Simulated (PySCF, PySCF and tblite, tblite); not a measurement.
# C2H8NPSi2: a path driven as pyramidal inversion, and NMR exchange, part 2 of 2

PySCF and tblite. Atoms count from 0. The steps go on from the part before.

## 7. Shieldings, saddle of leg 1: PBE0/pcSseg-1

What the job is given:

```
{"job": {"kind": "nmr", "xc": "PBE0", "basis": "pcSseg-1", "pop": false}, "charge": 0, "multiplicity": 1}
N     -1.426213     1.736384     1.618310
C     -1.485027     1.258242     0.579164
C     -1.533504     0.621411    -0.695409
Si    -0.858717    -1.178568    -0.549240
Si     1.327747    -1.170439     0.250364
P      1.990928     0.872248     0.620970
H     -0.918083     1.195270    -1.390980
H     -2.562241     0.632081    -1.058427
H     -1.805188    -1.896589     0.313381
H     -1.018898    -1.731085    -1.901965
H      2.334688    -1.634957    -0.707894
H      1.471110    -1.974266     1.476360
H      3.201389     1.375635     0.319863
H      1.282009     1.894634     1.125502
```

Standard output:

```text
coarse grid: 13072 points
cycle   1  E = -1055.3884190031  dE =  4.873e-01  |g| = 4.403e-01  |ddm| = 3.465e+00
cycle   2  E = -1055.2621853632  dE =  1.262e-01  |g| = 8.780e-01  |ddm| = 1.240e+00
cycle   3  E = -1055.4370037090  dE = -1.748e-01  |g| = 1.186e-01  |ddm| = 7.705e-01
cycle   4  E = -1055.4402370997  dE = -3.233e-03  |g| = 3.500e-02  |ddm| = 1.384e-01
cycle   5  E = -1055.4405444910  dE = -3.074e-04  |g| = 5.184e-03  |ddm| = 4.034e-02
cycle   6  E = -1055.4405508303  dE = -6.339e-06  |g| = 1.962e-03  |ddm| = 7.194e-03
final grid: 112168 points
cycle   7  E = -1055.4727931421  dE = -1.910e-05  |g| = 5.683e-03  |ddm| = 2.348e-02
cycle   8  E = -1055.4727906098  dE =  2.532e-06  |g| = 6.475e-03  |ddm| = 1.123e-02
cycle   9  E = -1055.4728008827  dE = -1.027e-05  |g| = 1.395e-03  |ddm| = 5.937e-03
cycle  10  E = -1055.4728012827  dE = -3.999e-07  |g| = 3.123e-04  |ddm| = 1.117e-03
cycle  11  E = -1055.4728013018  dE = -1.915e-08  |g| = 6.075e-05  |ddm| = 2.348e-04
cycle  12  E = -1055.4728013027  dE = -9.313e-10  |g| = 1.322e-05  |ddm| = 9.000e-05
converged SCF energy = -1055.4728013027

GIAO shielding tensors (ppm)
atom      isotropic    diamagn.    paramagn.     s11        s22        s33       span
  0 N      -31.890     340.744    -372.634   -210.629   -179.623    294.581    505.210
  1 C       61.737     263.754    -202.017    -55.385    -49.879    290.476    345.861
  2 C      190.027     256.413     -66.386    178.848    187.566    203.667     24.819
  3 Si     420.276     880.403    -460.127    382.160    417.223    461.445     79.285
  4 Si     442.377     879.699    -437.322    387.857    459.050    480.222     92.365
  5 P      669.716     972.727    -303.011    483.550    603.778    921.821    438.271
  6 H       29.882      31.477      -1.595     26.349     27.361     35.937      9.588
  7 H       29.930      27.687       2.243     24.535     27.379     37.876     13.341
  8 H       27.446      29.258      -1.812     23.904     25.406     33.028      9.124
  9 H       27.643      29.014      -1.372     23.722     25.460     33.746     10.023
 10 H       26.742      28.669      -1.927     23.577     24.740     31.909      8.331
 11 H       26.444      28.432      -1.989     20.860     24.753     33.718     12.859
 12 H       30.832      31.579      -0.747     23.382     27.156     41.959     18.577
 13 H       29.991      34.194      -4.203     21.557     28.377     40.039     18.482
```

Wall time 20 s (1 thread of Intel Xeon Platinum 8488C, shared host); peak memory 0.76 GiB.

Key values: HOMO -6.00 eV, LUMO -1.22 eV; dipole 3.96 D.

## 8. Shieldings, end: PBE0/pcSseg-1

What the job is given:

```
{"job": {"kind": "nmr", "xc": "PBE0", "basis": "pcSseg-1", "pop": false}, "charge": 0, "multiplicity": 1}
N     -1.364975     1.730524     1.651259
C     -1.414378     1.284157     0.597664
C     -1.435689     0.682222    -0.694134
Si    -0.731419    -1.116939    -0.603176
Si     1.384911    -1.129693     0.381334
P      2.388482     0.844441     0.720628
H     -0.836678     1.293204    -1.372475
H     -2.461808     0.677592    -1.063997
H     -1.743382    -1.893113     0.123331
H     -0.774759    -1.561740    -2.004358
H      2.322177    -1.887664    -0.460768
H      1.363153    -1.782502     1.695240
H      1.974504     1.421473    -0.469249
H      1.350985     1.412675     1.431483
```

Standard output:

```text
coarse grid: 13072 points
cycle   1  E = -1055.4297252416  dE =  3.785e-01  |g| = 4.337e-01  |ddm| = 3.395e+00
cycle   2  E = -1055.3002749962  dE =  1.295e-01  |g| = 8.812e-01  |ddm| = 1.177e+00
cycle   3  E = -1055.4762500728  dE = -1.760e-01  |g| = 1.085e-01  |ddm| = 7.473e-01
cycle   4  E = -1055.4789032941  dE = -2.653e-03  |g| = 3.414e-02  |ddm| = 1.198e-01
cycle   5  E = -1055.4791977009  dE = -2.944e-04  |g| = 5.631e-03  |ddm| = 3.822e-02
cycle   6  E = -1055.4792060436  dE = -8.343e-06  |g| = 1.630e-03  |ddm| = 8.585e-03
final grid: 112168 points
cycle   7  E = -1055.5114601000  dE = -2.003e-05  |g| = 4.661e-03  |ddm| = 2.532e-02
cycle   8  E = -1055.5114582903  dE =  1.810e-06  |g| = 5.315e-03  |ddm| = 8.724e-03
cycle   9  E = -1055.5114652902  dE = -7.000e-06  |g| = 1.097e-03  |ddm| = 4.814e-03
cycle  10  E = -1055.5114655284  dE = -2.382e-07  |g| = 3.252e-04  |ddm| = 9.245e-04
cycle  11  E = -1055.5114655494  dE = -2.104e-08  |g| = 4.650e-05  |ddm| = 2.154e-04
cycle  12  E = -1055.5114655499  dE = -5.041e-10  |g| = 1.312e-05  |ddm| = 5.856e-05
converged SCF energy = -1055.5114655499

GIAO shielding tensors (ppm)
atom      isotropic    diamagn.    paramagn.     s11        s22        s33       span
  0 N      -30.563     340.322    -370.884   -208.792   -180.139    297.244    506.036
  1 C       62.026     263.594    -201.568    -55.986    -48.551    290.614    346.600
  2 C      190.781     256.038     -65.257    180.171    186.647    205.525     25.355
  3 Si     421.179     880.619    -459.440    385.532    421.336    456.670     71.138
  4 Si     443.999     881.357    -437.358    405.263    452.493    474.240     68.977
  5 P      635.507     968.685    -333.178    567.720    608.350    730.450    162.730
  6 H       30.199      31.495      -1.296     26.793     27.526     36.277      9.485
  7 H       29.902      27.878       2.025     24.512     27.373     37.822     13.310
  8 H       27.489      29.405      -1.916     23.707     25.627     33.131      9.424
  9 H       27.724      29.431      -1.707     23.901     25.504     33.766      9.864
 10 H       27.709      29.333      -1.624     23.321     25.907     33.900     10.578
 11 H       27.584      29.699      -2.115     23.706     25.515     33.531      9.826
 12 H       30.819      32.846      -2.027     25.960     28.170     38.327     12.367
 13 H       29.550      33.166      -3.616     23.423     27.045     38.183     14.760
```

Run time: 21 s. Hardware: 1 thread of Intel Xeon Platinum 8488C, shared host; peak memory 0.76 GiB.

Key values: HOMO -7.56 eV, LUMO -1.01 eV; dipole 3.87 D.

## 9. Barriers, rates and exchange

What the job is given:

```
{"job": {"smiles": "N#CC[SiH2][SiH2]P", "charge": 0, "mult": 1, "motion": "inversion", "what": "phosphorus", "atoms": [5], "drives": [{"terms": [["t", [13, 4, 12, 5], 0.3333333333333333], ["t", [4, 12, 13, 5], 0.3333333333333333], ["t", [12, 13, 4, 5], 0.3333333333333333]], "neg": true, "n": 8}], "study": "path", "level": {"kind": "nmr", "xc": "PBE0", "basis": "pcSseg-1"}, "fields": [80, 300, 900], "first": 2, "seed": 250, "kind": "path"}, "charge": 0, "multiplicity": 1}
N     -1.515970     1.569401     1.761382
C     -1.554912     1.175072     0.686738
C     -1.566187     0.634201    -0.631864
Si    -0.818079    -1.145669    -0.609261
Si     1.352871    -1.009116     0.216798
P      2.070298     1.096594    -0.084617
H     -0.964375     1.279945    -1.275810
H     -2.589930     0.634450    -1.007545
H     -1.731803    -1.965047     0.194034
H     -0.947383    -1.604557    -1.998597
H      2.292145    -1.845017    -0.542718
H      1.465247    -1.437424     1.617231
H      3.189980     0.979041     0.714177
H      1.317421     1.637652     0.937887
```

Standard output:

```text
stationary points (kcal/mol above the start)
  n  kind          group   xTB      DFT    lowest mode
  0  minimum      C1       0.00     0.00      34.8
  1  saddle       C1      24.07    24.35    -745.1
  2  minimum      C1       0.37     0.08      -8.4

GFN2-xTB energies: T/K, barrier G, reaction G (kcal/mol), k forward, k back (1/s)
 150.00    23.17     0.10   5.39e-22   7.64e-22
 200.00    23.14     0.03   2.18e-13   2.32e-13
 250.00    23.09    -0.05   3.38e-08   3.04e-08
 298.15    23.05    -0.13    7.9e-05   6.36e-05
 350.00    23.01    -0.21     0.0315     0.0234
 400.00    22.96    -0.28       2.37       1.66
 500.00    22.89    -0.43   1.03e+03        662

PBE0/pcSseg-1 + D3(BJ) energies: T/K, barrier G, reaction G (kcal/mol), k forward, k back (1/s)
 150.00    23.45    -0.19   2.12e-22   1.13e-22
 200.00    23.41    -0.27   1.08e-13   5.55e-14
 250.00    23.37    -0.34   1.93e-08   9.67e-09
 298.15    23.33    -0.42   4.94e-05   2.44e-05
 350.00    23.28    -0.50     0.0211     0.0103
 400.00    23.24    -0.57       1.67      0.809
 500.00    23.17    -0.72        774        373
```

Barriers by level (kcal/mol; entropies in cal/(mol K)). Zero-point and thermal terms come from xTB in every row. ΔG‡ leaves symmetry out; the rate counts one path; effective ΔG‡, where given, is the barrier that would give that rate by Eyring's equation alone:

| level | ΔE‡ | with zero-point | ΔH‡ | ΔS‡ | ΔG‡ (298 K) | ΔE of reaction | k at 298 K (1/s) | effective ΔG‡ |
| --- | --- | --- | --- | --- | --- | --- | --- | --- |
| GFN2-xTB | 24.07 | 23.22 | 23.27 | 0.7 | 23.05 | 0.37 | 7.9e-05 | 23.05 |
| PBE0/pcSseg-1 + D3(BJ) | 24.35 | 23.50 | 23.55 | 0.7 | 23.33 | 0.08 | 4.9e-05 | 23.33 |

Sites that the driver pairs across this motion, and where their lines would merge (no couplings; faster rotations or exchange between molecules can average them sooner):

```csv
nucleus,sites: shielding (ppm),proton frequency (MHz),spread (Hz),coalescence (K),lines at 298 K
31P,P5: 633.0; P5 (end): 635.5,900,921,518,–
29Si,Si3: 418.3; Si3 (end): 421.2,900,512,506,–
1H,H12: 30.40; H12 (end): 30.82,900,379,500,–
1H,H11: 27.20; H11 (end): 27.58,900,348,498,–
29Si,Si4: 442.7; Si4 (end): 444.0,900,229,490,–
1H,H13: 29.80; H13 (end): 29.55,900,228,490,–
13C,C2: 191.7; C2 (end): 190.8,900,204,487,–
13C,C1: 62.6; C1 (end): 62.0,900,121,478,–
```

Rows that set an atom against itself at the end compare its shielding in the two forms.

## 10. What came out

What follows sums up all 2 parts.

| quantity | value |
| --- | --- |
| barrier (PBE0/pcSseg-1 + D3(BJ)) | ΔE‡ 24.4, ΔG‡(298 K) 23.3 kcal/mol |
| barrier (GFN2-xTB) | ΔE‡ 24.1 kcal/mol |
| rate at 298 K | 4.9e-05 s⁻¹ |
| end of the path | 0.1 kcal/mol from the start |

DFT puts the top 24.4 kcal/mol above the start (xTB: 24.1); the rate from the DFT barrier is 4.9e-05 s⁻¹ at 298 K. An error of 1.4 kcal/mol changes that rate tenfold. 
